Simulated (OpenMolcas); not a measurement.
# Fe⁴⁺ with 6 ligands (fluoride): CASSCF and CASPT2 levels and susceptibility, part 2 of 2

Which state of Fe⁴⁺ lies lowest among these ligands, how large is the field, and what χT follows?

OpenMolcas 26.06; ANO-RCC-VDZP, DKH2, active space 4 electrons in 5 orbitals (3d), orbitals: per spin and parity. Surroundings: 6 ligands (fluoride) in octahedron coordination (Oh) at 1.84 Å. A charge of +0.333 e stands 2.6 Å behind each ligand. Ligand basis ANO-RCC-VDZP.

### 7 CASPT2: IPEA 0.25, imaginary shift 0.1 (closed shells correlated: 3s 3p of the metal, with ligand shells; the Frozen line counts the rest)

File a.inp:

```
>>> COPY JOB001 $Project.JobIph
&CASPT2
Multistate=5 1 2 3 4 5
NoMult
Frozen=5 6
IPEA=0.25
Imaginary=0.1
MaxIter=60
WThr=0.0 0.3 0.05
PrWF=0.5
NoMix
>>> COPY JOB002 $Project.JobIph
&CASPT2
Multistate=45 1 2 3 4 5 6 7 8 9 10 11 12 13 14 15 16 17 18 19 20 21 22
23 24 25 26 27 28 29 30 31 32 33 34 35 36 37 38 39 40 41 42 43 44 45
NoMult
Frozen=5 6
IPEA=0.25
Imaginary=0.1
MaxIter=60
WThr=0.0 0.3 0.05
PrWF=0.5
NoMix
>>> COPY JOB003 $Project.JobIph
&CASPT2
Multistate=50 1 2 3 4 5 6 7 8 9 10 11 12 13 14 15 16 17 18 19 20 21 22
23 24 25 26 27 28 29 30 31 32 33 34 35 36 37 38 39 40 41 42 43 44 45 46
47 48 49 50
NoMult
Frozen=5 6
IPEA=0.25
Imaginary=0.1
MaxIter=60
WThr=0.0 0.3 0.05
PrWF=0.5
NoMix
```

Started as:

```sh
OMP_NUM_THREADS=1 MOLCAS_MEM=2457 MOLCAS_PROJECT=a pymolcas a.inp > a.log
```

What it wrote:

```text
Orbital specifications:
      -----------------------

      Symmetry species                           1   2
                                                ag  au
      Frozen orbitals                            5   6
      Inactive orbitals                         13  15
      Active orbitals                            5   0
      Secondary orbitals                        34  40
      Deleted orbitals                           0   0
      Number of basis functions                 57  61
Type of calculation                        SS-CASPT2
      Fock operator                              state-specific
      IPEA shift                                 0.25
      Real shift                                 0.00
      Imaginary shift                            0.10
      The input orbitals will be transformed to quasi-canonical
Reference energy:       -1869.1776792919
      E2 (Non-variational):      -1.7714227019
      Shift correction:          -0.0023908012
      E2 (Variational):          -1.7738135031
      Total energy:           -1870.9514927950
      Residual norm:              0.0000002327
      Reference weight:           0.66864
      Contributions to the CASPT2 correlation energy
      Active & Virtual Only:         -0.0301773113
      One Inactive Excited:          -0.2330919014
      Two Inactive Excited:          -1.5081534892
Reference energy:       -1869.1776792916
      E2 (Non-variational):      -1.7714570159
      Shift correction:          -0.0023921902
      E2 (Variational):          -1.7738492061
      Total energy:           -1870.9515284976
      Residual norm:              0.0000002404
      Reference weight:           0.66862
      Contributions to the CASPT2 correlation energy
      Active & Virtual Only:         -0.0301772406
      One Inactive Excited:          -0.2331505936
      Two Inactive Excited:          -1.5081291816
::    CASPT2 Root  1     Total energy:  -1870.95149279
::    CASPT2 Root  2     Total energy:  -1870.95152850
::    CASPT2 Root  3     Total energy:  -1870.81960059
::    CASPT2 Root  4     Total energy:  -1870.81960059
::    CASPT2 Root  5     Total energy:  -1870.81960059
Orbital specifications:
      -----------------------

      Symmetry species                           1   2
                                                ag  au
      Frozen orbitals                            5   6
      Inactive orbitals                         13  15
      Active orbitals                            5   0
      Secondary orbitals                        34  40
      Deleted orbitals                           0   0
      Number of basis functions                 57  61
Type of calculation                        SS-CASPT2
      Fock operator                              state-specific
      IPEA shift                                 0.25
      Real shift                                 0.00
      Imaginary shift                            0.10
      The input orbitals will be transformed to quasi-canonical
Reference energy:       -1869.1341322216
      E2 (Non-variational):      -1.8340687926
      Shift correction:          -0.0021624928
      E2 (Variational):          -1.8362312853
      Total energy:           -1870.9703635069
      Residual norm:              0.0000002098
      Reference weight:           0.66608
      Contributions to the CASPT2 correlation energy
      Active & Virtual Only:         -0.0359447979
      One Inactive Excited:          -0.2421825563
      Two Inactive Excited:          -1.5559414384
Reference energy:       -1869.1341322212
      E2 (Non-variational):      -1.8340914889
      Shift correction:          -0.0021622091
      E2 (Variational):          -1.8362536980
      Total energy:           -1870.9703859192
      Residual norm:              0.0000002096
      Reference weight:           0.66609
      Contributions to the CASPT2 correlation energy
      Active & Virtual Only:         -0.0359380182
      One Inactive Excited:          -0.2422332472
      Two Inactive Excited:          -1.5559202236
::    CASPT2 Root  1     Total energy:  -1870.97036351
::    CASPT2 Root  2     Total energy:  -1870.97038592
::    CASPT2 Root  3     Total energy:  -1870.97034829
::    CASPT2 Root  4     Total energy:  -1870.89434101
::    CASPT2 Root  5     Total energy:  -1870.89458437
::    CASPT2 Root  6     Total energy:  -1870.88445139
::    CASPT2 Root  7     Total energy:  -1870.88462840
::    CASPT2 Root  8     Total energy:  -1870.88467411
::    CASPT2 Root  9     Total energy:  -1870.87681614
::    CASPT2 Root 10     Total energy:  -1870.87699599
::    CASPT2 Root 11     Total energy:  -1870.87825923
::    CASPT2 Root 12     Total energy:  -1870.87430928
::    CASPT2 Root 13     Total energy:  -1870.87112412
::    CASPT2 Root 14     Total energy:  -1870.86157525
::    CASPT2 Root 15     Total energy:  -1870.86126645
::    CASPT2 Root 16     Total energy:  -1870.80715981
::    CASPT2 Root 17     Total energy:  -1870.80726053
::    CASPT2 Root 18     Total energy:  -1870.80718204
::    CASPT2 Root 19     Total energy:  -1870.78581051
::    CASPT2 Root 20     Total energy:  -1870.78568434
::    CASPT2 Root 21     Total energy:  -1870.78566145
::    CASPT2 Root 22     Total energy:  -1870.76323696
::    CASPT2 Root 23     Total energy:  -1870.76322215
::    CASPT2 Root 24     Total energy:  -1870.76323585
::    CASPT2 Root 25     Total energy:  -1870.78643536
::    CASPT2 Root 26     Total energy:  -1870.78638048
::    CASPT2 Root 27     Total energy:  -1870.78635952
::    CASPT2 Root 28     Total energy:  -1870.75416798
::    CASPT2 Root 29     Total energy:  -1870.75416142
::    CASPT2 Root 30     Total energy:  -1870.75322510
Orbital specifications:
      -----------------------

      Symmetry species                           1   2
                                                ag  au
      Frozen orbitals                            5   6
      Inactive orbitals                         13  15
      Active orbitals                            5   0
      Secondary orbitals                        34  40
      Deleted orbitals                           0   0
      Number of basis functions                 57  61
Type of calculation                        SS-CASPT2
      Fock operator                              state-specific
      IPEA shift                                 0.25
      Real shift                                 0.00
      Imaginary shift                            0.10
      The input orbitals will be transformed to quasi-canonical
Reference energy:       -1869.0763929537
      E2 (Non-variational):      -1.8574021477
      Shift correction:          -0.0023232945
      E2 (Variational):          -1.8597254423
      Total energy:           -1870.9361183960
      Residual norm:              0.0000002506
      Reference weight:           0.65955
      Contributions to the CASPT2 correlation energy
      Active & Virtual Only:         -0.0362959315
      One Inactive Excited:          -0.2525751914
      Two Inactive Excited:          -1.5685310248
Reference energy:       -1869.0763929537
      E2 (Non-variational):      -1.8573767446
      Shift correction:          -0.0023224605
      E2 (Variational):          -1.8596992050
      Total energy:           -1870.9360921587
      Residual norm:              0.0000002496
      Reference weight:           0.65956
      Contributions to the CASPT2 correlation energy
      Active & Virtual Only:         -0.0362938398
      One Inactive Excited:          -0.2525682702
      Two Inactive Excited:          -1.5685146346
::    CASPT2 Root  1     Total energy:  -1870.93611840
::    CASPT2 Root  2     Total energy:  -1870.93609216
::    CASPT2 Root  3     Total energy:  -1870.93756308
::    CASPT2 Root  4     Total energy:  -1870.93443359
::    CASPT2 Root  5     Total energy:  -1870.93131728
::    CASPT2 Root  6     Total energy:  -1870.91231118
::    CASPT2 Root  7     Total energy:  -1870.86179272
::    CASPT2 Root  8     Total energy:  -1870.86250139
::    CASPT2 Root  9     Total energy:  -1870.86239228
::    CASPT2 Root 10     Total energy:  -1870.86210328
::    CASPT2 Root 11     Total energy:  -1870.85306575
::    CASPT2 Root 12     Total energy:  -1870.85162593
::    CASPT2 Root 13     Total energy:  -1870.85190927
::    CASPT2 Root 14     Total energy:  -1870.84760342
::    CASPT2 Root 15     Total energy:  -1870.84720283
::    CASPT2 Root 16     Total energy:  -1870.75261619
::    CASPT2 Root 17     Total energy:  -1870.75321061
::    CASPT2 Root 18     Total energy:  -1870.75333449
::    CASPT2 Root 19     Total energy:  -1870.74189533
::    CASPT2 Root 20     Total energy:  -1870.74789529
::    CASPT2 Root 21     Total energy:  -1870.76738862
::    CASPT2 Root 22     Total energy:  -1870.78050970
::    CASPT2 Root 23     Total energy:  -1870.78056275
::    CASPT2 Root 24     Total energy:  -1870.78253609
::    CASPT2 Root 25     Total energy:  -1870.77030638
::    CASPT2 Root 26     Total energy:  -1870.77030641
::    CASPT2 Root 27     Total energy:  -1870.77039087
::    CASPT2 Root 28     Total energy:  -1870.78090042
::    CASPT2 Root 29     Total energy:  -1870.70807358
::    CASPT2 Root 30     Total energy:  -1870.71688337
```

This run: 3.2 min of run time, 1 thread of Arm Neoverse V2, shared host.

SS-CASPT2: lowest energy less the reference's lowest, -1.7927 hartree; reference weights 0.607 to 0.669.

Spin-free states, with their symmetry labels:

```tsv
state	degeneracy	E (cm-1)
3T1	3	0
5E	2	4138
1T2	3	7413
1E	2	8228
1A1	1	12742
3E	2	16659
3T1	3	18827
3T2	3	20413
3A1	1	21082
3A2	1	21781
1T2	3	23711
1A2	1	23829
3E	2	23911
1T1	3	25934
1E	2	26987
5T2	3	33089
3T1	3	35811
3T2	3	40378
3T2	3	40525
1T1	3	41516
1A1	1	41583
1T2	3	43902
1A1	1	44548
3T1	3	45461
```

With spin-orbit coupling:

| E (cm-1) | Degeneracy | Label | 2S+1 |
| --- | --- | --- | --- |
| 0 | 1 | A1 | 3 |
| 280 | 3 | T1 | 3 |
| 700 | 2 | E | 3 |
| 700 | 3 | T2 | 3 |
| 4690 | 1 | A2 | 5 |
| 4710 | 3 | T2 | 5 |
| 4730 | 2 | E | 5 |
| 4740 | 3 | T1 | 5 |
| 4760 | 1 | A1 | 5 |
| 7950 | 3 | T2 | 1 |
| 8770 | 2 | E | 1 |
| 13320 | 1 | A1 | 1 |
| 17190 | 3 | T1 | 3 |
| 17220 | 3 | T2 | 3 |
| 18920 | 1 | A1 | 3 |
| 19120 | 3 | T1 | 3 |
| 19610 | 2 | E | 3 |
| 19620 | 3 | T2 | 3 |
| 20810 | 3 | T1 | 3 |
| 20820 | 2 | E | 3 |
| 21090 | 3 | T2 | 3 |
| 21240 | 1 | A2 | 3 |
| 21630 | 3 | T1 | 3 |
| 22310 | 3 | T2 | 3 |

Powder χT (cm³ K/mol): 0.02 at 2 K, 0.06 at 5 K, 0.11 at 10 K, 0.23 at 20 K, 0.57 at 50 K, 1.08 at 100 K, 1.40 at 150 K, 1.57 at 200 K, 1.64 at 250 K, 1.67 at 300 K.

### 8 The methods side by side

A. CASSCF
B. SS-CASPT2, IPEA 0.25, imaginary shift 0.1 (closed shells correlated: 3s 3p of the metal, with ligand shells; the Frozen line counts the rest)

```tsv
method	ground state	first state of that spin (cm-1)	first gap with spin-orbit (cm-1)	χT at 300 K
A	5E	5T2 21100	17.3	2.96
B	3T1	3E 16660	277.4	1.67
```

### 9 Results

The summary covers parts 1 to 2.

| quantity | value |
| --- | --- |
| method | SS-CASPT2, IPEA 0.25, imaginary shift 0.1 (closed shells correlated: 3s 3p of the metal, with ligand shells; the Frozen line counts the rest) |
| spin-free ground state | 3T1, 3-fold in its orbital part |
| first state of the same spin within the active space | 3E at 16700 cm⁻¹ |
| lowest level | 1-fold A1 |
| next level | 277.4 cm⁻¹ |
| χT at 300 K | 1.67 cm³ K/mol |
| effective moment at 300 K | 3.65 μB |

Cost by method:

```tsv
method	time of its own steps	time with the reference
A. CASSCF	34 s	34 s
B. SS-CASPT2, IPEA 0.25, imaginary shift 0.1, +3s 3p	3.2 min	3.8 min
```

Times are of one thread on a shared host.

What this shows: The spin-free ground state (3T1) is 3-fold and has less than the highest spin computed. χT at 300 K is 1.67, against 1.00 cm³ K/mol for the spin alone, so orbital moment adds to it. CASPT2 does not keep the components of a term degenerate, and the means are used. With metal d orbitals alone active, the gaps between spin states are rough; where two lie within a few thousand cm-1, their order is open. The bonds are covalent and no ligand orbital is active, so the numbers are rough.
